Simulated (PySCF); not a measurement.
# C4H8SSe: runs on many settings, part 2 of 2

PySCF 2.14.0. Atoms count from 0.

## (6) Spin-spin couplings: revPBE/def2-SVPD

Job settings and geometry (Å):

```
{"job": {"kind": "j", "xc": "revPBE", "basis": "def2-SVPD"}, "charge": 0, "multiplicity": 1}
C     -0.715389     1.727988    -0.508720
C      0.082445     0.679367    -0.339756
S     -0.418013    -0.952984     0.089008
C     -2.224762    -0.830815     0.135405
Se     1.970317     0.869126    -0.650069
C      2.668260    -0.646241     0.362288
H     -1.783508     1.686285    -0.394429
H     -0.291830     2.681672    -0.777565
H     -2.528428    -0.150183     0.925198
H     -2.595994    -0.505290    -0.831868
H     -2.578114    -1.834098     0.352334
H      2.352935    -0.561405     1.398719
H      2.310086    -1.574464    -0.074562
H      3.751315    -0.589430     0.291851
```

Method: revPBE/def2-SVPD indirect spin-spin coupling, non-relativistic, gas phase.

Output:

```text
coarse grid: 54144 points
cycle   1  E = -2956.0501226919  dE = -5.032e-01  |g| = 5.214e-01  |ddm| = 6.024e+00
cycle   2  E = -2955.9186699227  dE =  1.315e-01  |g| = 8.382e-01  |ddm| = 1.788e+00
cycle   3  E = -2956.1064074138  dE = -1.877e-01  |g| = 1.879e-01  |ddm| = 1.471e+00
cycle   4  E = -2956.1176670455  dE = -1.126e-02  |g| = 6.178e-02  |ddm| = 4.216e-01
cycle   5  E = -2956.1185618636  dE = -8.948e-04  |g| = 2.531e-02  |ddm| = 1.220e-01
cycle   6  E = -2956.1187293276  dE = -1.675e-04  |g| = 8.503e-03  |ddm| = 4.596e-02
cycle   7  E = -2956.1187434081  dE = -1.408e-05  |g| = 3.164e-03  |ddm| = 1.503e-02
cycle   8  E = -2956.1187463423  dE = -2.934e-06  |g| = 5.212e-04  |ddm| = 5.987e-03
final grid: 112632 points
cycle   9  E = -2956.1187347287  dE =  6.560e-08  |g| = 9.489e-04  |ddm| = 1.333e-02
cycle  10  E = -2956.1187337944  dE =  9.343e-07  |g| = 2.002e-03  |ddm| = 4.909e-03
cycle  11  E = -2956.1187349596  dE = -1.165e-06  |g| = 2.477e-04  |ddm| = 3.468e-03
cycle  12  E = -2956.1187349730  dE = -1.342e-08  |g| = 2.362e-05  |ddm| = 3.797e-04
cycle  13  E = -2956.1187349732  dE = -1.787e-10  |g| = 6.755e-06  |ddm| = 5.194e-05
converged SCF energy = -2956.1187349732

Indirect spin-spin couplings (Hz)
  i      j    bonds     total        FC       PSO       DSO        SD
  0 C    1 C    1    180.816   187.408    -6.905     0.312         -
  0 C    2 S    2     -1.857    -0.748    -1.105    -0.004         -
  0 C    3 C    3      7.660     7.728    -0.108     0.041         -
  0 C    5 C    3      3.648     3.801    -0.040    -0.114         -
  0 C    6 H    1    200.999   199.576     0.516     0.907         -
  0 C    7 H    1    195.299   193.731     0.641     0.927         -
  0 C    8 H    4      1.093     1.008    -0.143     0.228         -
  0 C    9 H    4      0.916     0.819    -0.152     0.250         -
  0 C   10 H    4      0.910     1.070     0.134    -0.294         -
  0 C   11 H    4      0.222     0.374     0.076    -0.228         -
  0 C   12 H    4     -0.392    -0.121     0.091    -0.362         -
  1 C    2 S    1    -28.301   -25.771    -2.605     0.075         -
  1 C    3 C    2     -3.499    -3.334    -0.207     0.043         -
  1 C    5 C    2     -3.076    -3.018    -0.053    -0.005         -
  1 C    6 H    2     -4.371    -3.221    -1.020    -0.130         -
  1 C    7 H    2     -4.429    -3.341    -1.050    -0.038         -
  1 C    8 H    3      1.314     1.262    -0.134     0.186         -
  1 C    9 H    3      1.981     1.896    -0.139     0.224         -
  1 C   10 H    3     12.360    12.559     0.140    -0.338         -
  1 C   11 H    3      2.188     2.110    -0.107     0.186         -
  1 C   12 H    3      1.513     1.559    -0.129     0.083         -
  1 C   13 H    3     10.750    11.164     0.152    -0.566         -
  2 S    3 C    1    -16.662   -17.351     0.650     0.038         -
  2 S    5 C    3      6.877     6.761     0.096     0.020         -
  2 S    6 H    3      1.037     1.127    -0.092     0.002         -
  2 S    7 H    3      1.283     1.614    -0.217    -0.114         -
  2 S    8 H    2     -0.028    -0.173     0.175    -0.030         -
  2 S    9 H    2     -0.064    -0.230     0.195    -0.030         -
  2 S   10 H    2      5.684     5.330     0.375    -0.020         -
  2 S   11 H    4      0.428     0.295     0.054     0.078         -
  2 S   13 H    4      1.380     1.363     0.095    -0.078         -
  3 C    5 C    4      2.381     2.442    -0.004    -0.057         -
  3 C    6 H    4      0.815     0.607    -0.212     0.420         -
  3 C    7 H    4      1.618     1.681     0.185    -0.247         -
  3 C    8 H    1    171.804   170.446     0.588     0.771         -
  3 C    9 H    1    172.268   170.925     0.568     0.775         -
  3 C   10 H    1    167.457   165.989     0.734     0.734         -
  3 C   12 H    5     -0.163     0.018     0.017    -0.199         -
  5 C    6 H    4      1.025     1.237     0.155    -0.367         -
  5 C    8 H    5     -0.231    -0.140     0.082    -0.173         -
  5 C    9 H    5     -0.164    -0.037     0.111    -0.238         -
  5 C   11 H    1    173.334   171.691     0.568     1.074         -
  5 C   12 H    1    174.586   172.942     0.553     1.091         -
  5 C   13 H    1    170.709   168.981     0.690     1.038         -
  6 H    7 H    2     -5.852    -5.736     2.699    -2.816         -
  6 H    8 H    5      0.340    -0.539    -1.456     2.336         -
  6 H    9 H    5      0.393    -0.497    -1.422     2.312         -
  6 H   10 H    5     -0.227    -0.063     0.736    -0.899         -
  6 H   11 H    5     -0.571    -0.158     0.489    -0.902         -
  6 H   12 H    5     -0.842    -0.239     0.604    -1.206         -
  6 H   13 H    5      0.227     1.013     0.800    -1.587         -
  7 H    8 H    5     -0.390    -0.306     0.630    -0.714         -
  7 H    9 H    5     -0.324    -0.260     0.599    -0.663         -
  7 H   10 H    5     -0.544    -0.104     1.002    -1.441         -
  7 H   11 H    5     -0.834    -0.165     0.449    -1.119         -
  7 H   12 H    5     -1.124    -0.138     0.694    -1.681         -
  7 H   13 H    5     -0.800     0.332     0.620    -1.752         -
  8 H    9 H    2     -8.846    -8.648     2.242    -2.441         -
  8 H   10 H    2    -12.401   -12.210     2.273    -2.464         -
  8 H   11 H    6     -0.154    -0.026     0.055    -0.183         -
  8 H   12 H    6     -0.448    -0.017     0.393    -0.825         -
  8 H   13 H    6     -0.511    -0.026     0.561    -1.045         -
  9 H   10 H    2    -12.367   -12.176     2.265    -2.456         -
  9 H   11 H    6     -0.461     0.002     0.488    -0.951         -
  9 H   12 H    6     -0.217     0.172     0.293    -0.681         -
  9 H   13 H    6     -0.391     0.165     0.596    -1.152         -
 10 H   11 H    6     -0.274    -0.012     0.232    -0.495         -
 10 H   12 H    6     -0.168     0.082     0.108    -0.358         -
 10 H   13 H    6     -0.397     0.025     0.538    -0.960         -
 11 H   12 H    2     -8.352    -8.881     2.164    -1.635         -
 11 H   13 H    2    -11.712   -12.160     2.261    -1.813         -
 12 H   13 H    2    -11.557   -12.033     2.248    -1.771         -
```

Run time: 31 s. Hardware: 1 thread of AMD EPYC 9R14, shared host; peak memory 0.74 GiB.

This basis has no tight s functions, so the Fermi-contact terms are rough.

Beyond four bonds or across contacts, the largest of 1 Hz or more: H7–H12 -1.1 Hz.

Couplings of 1 Hz or more over one to four bonds, nine at most for each number, with means over like pairs (isotopes 13C, 1H, 33S):

```
   pair  bonds  J (Hz)  Fermi contact (Hz)  dihedral (°)
  C0–H6      1   201.0               199.6             –
  C0–H7      1   195.3               193.7             –
  C0–C1      1   180.8               187.4             –
 C5–H11      1   172.9               171.2             –
  C3–H8      1   170.5               169.1             –
  C1–S2      1   -28.3               -25.8             –
  S2–C3      1   -16.7               -17.4             –
  H8–H9      2   -11.2               -11.0             –
H11–H12      2   -10.5               -11.0             –
  H6–H7      2    -5.9                -5.7             –
  C1–H7      2    -4.4                -3.3             –
  C1–H6      2    -4.4                -3.2             –
  C1–C3      2    -3.5                -3.3             –
  C1–C5      2    -3.1                -3.0             –
  S2–H8      2     1.9                 1.6             –
  C0–S2      2    -1.9                -0.7             –
  C0–C3      3     7.7                 7.7             3
  S2–C5      3     6.9                 6.8           -23
  C1–H8      3     5.2                 5.2             –
 C1–H11      3     4.8                 4.9             –
  C0–C5      3     3.6                 3.8           159
  S2–H7      3     1.3                 1.6          -180
  S2–H6      3     1.0                 1.1             0
  C3–C5      4     2.4                 2.4             –
  C3–H7      4     1.6                 1.7             –
  C5–H6      4     1.0                 1.2             –
```

Means hide unlike values in this fixed geometry: S2–H8 from -0.1 to 5.7 Hz; C1–H8 from 1.3 to 12.4 Hz; C1–H11 from 1.5 to 10.8 Hz. They hold only if the pairs exchange fast.

The spin-dipole term was not solved, so all couplings lack that part.

The response was solved for the nuclei of C, H alone, so couplings that need other nuclei can be missing.

Quadrupole couplings from the field gradients of the same density:

```csv
atom,isotope,eQq/h (MHz),η
S2,33S,37.5,0.80
```

Shifts (PBE0/pcSseg-1, unscaled) and these couplings together give the proton spectrum at 400 MHz below.

¹H NMR δ 5.37 (d, J = 5.9 Hz, 1H), 4.94 (d, J = 5.9 Hz, 1H), 2.30 (s, 3H), 2.28 (s, 3H).

## (7) Comparing the runs: NMR shifts

Shifts (ppm) of some atoms, chosen among heavy atoms and hydrogens apart, means over like atoms, with basis size and wall time:

| run | C1 | C0 | C3 | C5 | H6 | H11 | H8 | functions | time |
| --- | --- | --- | --- | --- | --- | --- | --- | --- | --- |
| PBE0/pcSseg-1 | 157.1 | 107.0 | 20.4 | 14.5 | 4.94 | 2.30 | 2.28 | 173 | 18 s |
| X3LYP/pcSseg-1 | 161.6 | 105.6 | 21.2 | 15.4 | 4.80 | 2.31 | 2.28 | 173 | 16 s |
| KT2/pcSseg-1 in methanol | 146.4 | 99.6 | 21.6 | 15.8 | 5.05 | 2.50 | 2.51 | 173 | 18 s |

## (8) What came out

What follows sums up all 2 parts.

| quantity | value |
| --- | --- |
| ¹³C shifts against TMS (PBE0/pcSseg-1) | 157.1, 107.0, 20.4, 14.5 ppm |
| ¹H shifts against TMS (PBE0/pcSseg-1, means over atoms taken as alike) | 5.37, 4.94, 2.30, 2.28 ppm |
| ³³S shifts against CS2 (PBE0/pcSseg-1) | 32 ppm |
| ⁷⁷Se shifts against Me2Se (PBE0/pcSseg-1) | 314 ppm |
| lowest singlet (PBE0/def2-SVPD) | 4.48 eV (277 nm), f = 0.008 |
| brightest single state of those computed | state 2, 5.16 eV, f = 0.086 |
| lowest triplet | 3.61 eV |
| largest coupling of the table (revPBE/def2-SVPD) | ¹J(C,H) C0–H6, 201.0 Hz |
| range of the shift of C1 | 146.4 to 161.6 ppm |

In words: Single values in the summary come from the first sound run of each kind (PBE0/pcSseg-1; PBE0/def2-SVPD; revPBE/def2-SVPD), which need not be the best level. The first singlet state (HOMO→LUMO 0.75, HOMO→LUMO+1 0.16) lies at 4.48 eV and is weak; of the 6 states computed, the strongest absorption comes from state 2 at 5.16 eV (the last state computed absorbs too, and its partners may lie past the list). The lowest triplet lies 0.87 eV below the lowest singlet (triplets in Tamm-Dancoff, singlets in full TDDFT). In the run at revPBE/def2-SVPD, the largest coupling of the table is C0–H6, 201.0 Hz, of which the Fermi-contact term gives 199.6 Hz. Couplings across rotatable bonds belong to this one conformer; where others are populated, the observed values are averages. Among the atoms with a shift in every run: Across the 3 runs the shift of C1 moves most, between 146.4 (KT2/pcSseg-1 in methanol) and 161.6 ppm (X3LYP/pcSseg-1). Each shift counts from a reference computed in the same medium, and that reference moves with the solvent too, so shifts and shieldings show the solvent's effect differently. Spin-orbit coupling is left out, which matters for shieldings and couplings at and beside the heavy atoms. Couplings from bases without tight functions are rough.
